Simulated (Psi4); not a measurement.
# SiClF2 (SMILES F[Si](F)Cl): U-wB97X-D/cc-pVDZ (sweep point 1)

Aim: the vertical electron affinity of SiClF2 at U-wB97X-D/cc-pVDZ (sweep point 1), from 2 runs. The job is set up through a Python script.

The calculation is run with Psi4 1.11.

**1. The molecule**

SiClF2 has 4 atoms, charge 0, and is taken as a doublet. SMILES: `F[Si](F)Cl`. The coordinates come from a PBE0-D4/def2-TZVP relaxation.

Bond lengths: F1–Si2 1.585 Å, Si2–F3 1.585 Å, Si2–Cl4 2.036 Å. Angles: F1–Si2–F3 107.0°, F1–Si2–Cl4 108.9°, F3–Si2–Cl4 108.9°.

**2. A single-point energy at U-wB97X-D/cc-pVDZ (sweep point 1)**

job.py

```python
import psi4

psi4.set_memory('1600 MB')
psi4.set_num_threads(1)
psi4.set_output_file('output.dat', False)

m = psi4.geometry("""
0 2
F      1.308200     0.129000     0.798000
Si     0.221200    -0.316500    -0.265700
F     -0.871800    -1.157400     0.514900
Cl    -0.657600     1.344900    -1.047300
units angstrom
symmetry c1
""")

psi4.set_options({
    'basis': 'cc-pVDZ',
    'reference': 'uks',
    'puream': True,
    'scf_type': 'pk',
    'dft_radial_points': 99,
    'dft_spherical_points': 590,
    'maxiter': 150,
})

result, w = psi4.energy('wb97x-d', molecule=m, return_wfn=True)
print(f'wb97x-d energy: {result:.10f} Eh')
```

Run with:

```sh
$ python job.py
```

output.dat:

```text
[...]
  Running in c1 symmetry.
[...]
  Nuclear repulsion =  217.599299908054007
[...]
  Multiplicity = 2
[...]
  Nalpha       = 25
  Nbeta        = 24
[...]
    Number of basis functions: 64
[...]
   @UKS iter   1:  -949.33639401741470   -3.80422e-01   7.69968e-03 ADIIS/DIIS
[...]
   @UKS iter   8:  -949.42383014768257   -9.63720e-08   8.50279e-07 DIIS
[...]
   @S^2 Observed:                7.514113634E-01
[...]
    Orbital Energies [Eh]
    ---------------------
    Alpha Occupied:
       1A   -101.735911     2A    -66.423050     3A    -24.849731
       4A    -24.849715     5A     -9.610460     6A     -7.356198
       7A     -7.348997     8A     -7.348487     9A     -5.526077
      10A     -3.871086    11A     -3.870658    12A     -3.870112
      13A     -1.339409    14A     -1.319176    15A     -0.960093
      16A     -0.683756    17A     -0.610377    18A     -0.587488
      19A     -0.581381    20A     -0.546786    21A     -0.530050
      22A     -0.523597    23A     -0.449024    24A     -0.441352
      25A     -0.339222
    Alpha Virtual:
[...]
  @UKS Final Energy:  -949.42383014768257
   => Energetics <=
    Nuclear Repulsion Energy =            217.5992999080540073
    One-Electron Energy =               -1748.4267275923161833
    Two-Electron Energy =                 632.2538392859064516
    DFT Exchange-Correlation Energy =     -50.8497289887788924
    Empirical Dispersion Energy =          -0.0005127605479341
    VV10 Nonlocal Energy =                  0.0000000000000000
    Total Energy =                       -949.4238301476825654
[...]
 Multipole Moments:
 ------------------------------------------------------------------------------------
     Multipole            Electronic (a.u.)      Nuclear  (a.u.)        Total (a.u.)
 ------------------------------------------------------------------------------------
 L = 1.  Multiply by 2.5417464519 to convert [e a0] to [Debye]
 Dipole X            :          0.1901783           -0.0394346            0.1507437
 Dipole Y            :         -0.4199350            0.2454116           -0.1745234
 Dipole Z            :          0.4422051           -0.8120431           -0.3698380
 Magnitude           :                                                    0.4358465
[...]
```

The script printed:

```text
wb97x-d energy: -949.4238301477 Eh
```

It took 8.4 s on 1 thread of AMD EPYC 9R45 (Zen 5), shared host; peak memory 0.69 GiB.

**3. The singlet anion at the same level**

calc.py

```python
import psi4

psi4.set_memory(1600000000)
psi4.set_num_threads(1)
psi4.core.set_output_file('run.log', False)

molecule = psi4.geometry("""
-1 1
F      1.308200     0.129000     0.798000
Si     0.221200    -0.316500    -0.265700
F     -0.871800    -1.157400     0.514900
Cl    -0.657600     1.344900    -1.047300
units angstrom
symmetry c1
""")

psi4.set_options({
    'puream': True,
    'scf_type': 'pk',
    'dft_radial_points': 99,
    'dft_spherical_points': 590,
})

E = psi4.energy('wb97x-d/cc-pVDZ')
print(f'total energy {E:.8f} hartree = {E * 27.211386:.5f} eV')
```

Run with:

```sh
$ python calc.py
```

run.log:

```text
[...]
  Running in c1 symmetry.
[...]
  Nuclear repulsion =  217.599299908054007
[...]
  Multiplicity = 1
[...]
  Nalpha       = 25
  Nbeta        = 25
[...]
    Number of basis functions: 64
[...]
   @RKS iter   1:  -949.35901404245601   -4.03042e-01   8.54977e-03 ADIIS/DIIS
[...]
   @RKS iter   9:  -949.46974730171303   -1.29475e-08   2.70337e-07 DIIS
[...]
    Orbital Energies [Eh]
    ---------------------
    Doubly Occupied:
       1A   -101.493191     2A    -66.102143     3A    -24.594298
       4A    -24.594261     5A     -9.369215     6A     -7.112626
       7A     -7.108441     8A     -7.107982     9A     -5.210003
      10A     -3.555458    11A     -3.555063    12A     -3.548554
      13A     -1.087163    14A     -1.067864    15A     -0.720894
      16A     -0.431219    17A     -0.362179    18A     -0.343422
      19A     -0.330134    20A     -0.301254    21A     -0.287520
      22A     -0.279064    23A     -0.219210    24A     -0.215070
      25A     -0.021242
[...]
  @RKS Final Energy:  -949.46974730171303
   => Energetics <=
    Nuclear Repulsion Energy =            217.5992999080540073
    One-Electron Energy =               -1761.0475637391641612
    Two-Electron Energy =                 645.0183612977727989
    DFT Exchange-Correlation Energy =     -51.0393320078277526
    Empirical Dispersion Energy =          -0.0005127605479341
    VV10 Nonlocal Energy =                  0.0000000000000000
    Total Energy =                       -949.4697473017130278
[...]
 Multipole Moments:
 ------------------------------------------------------------------------------------
     Multipole            Electronic (a.u.)      Nuclear  (a.u.)        Total (a.u.)
 ------------------------------------------------------------------------------------
 L = 1.  Multiply by 2.5417464519 to convert [e a0] to [Debye]
 Dipole X            :         -0.4283582           -0.0394346           -0.4677929
 Dipole Y            :          0.4201368            0.2454116            0.6655484
 Dipole Z            :          1.3886570           -0.8120431            0.5766139
 Magnitude           :                                                    0.9971301
[...]
```

The script printed:

```text
total energy -949.46974730 hartree = -25836.38779 eV
```

It took 7.2 s on 1 thread of AMD EPYC 9R45 (Zen 5), shared host; peak memory 0.7 GiB.

**4. Outcome**

At U-wB97X-D/cc-pVDZ (sweep point 1):

| quantity | value |
| --- | --- |
| doublet SiClF2: total energy | -949.42383 Eh |
| doublet SiClF2: dipole moment | 1.11 D |
| doublet SiClF2: HOMO energy (highest over α and β) | -9.23 eV |
| doublet SiClF2: LUMO energy (lowest over α and β) | -2.15 eV |
| doublet SiClF2: dispersion energy | -1.35 kJ/mol |
| doublet SiClF2: ⟨S²⟩ | 0.751 |
| singlet anion: total energy | -949.46975 Eh |
| singlet anion: HOMO energy | -0.58 eV |
| singlet anion: LUMO energy | 9.62 eV |
| singlet anion: HOMO–LUMO gap (to an unbound level, set by the basis) | 10.19 eV |
| singlet anion: dispersion energy | -1.35 kJ/mol |
| vertical electron affinity (to the singlet anion) | 1.249 eV |

At fixed nuclei the extra electron is bound by 1.25 eV (121 kJ/mol). The basis has no diffuse functions, so the error can be as large as this value.
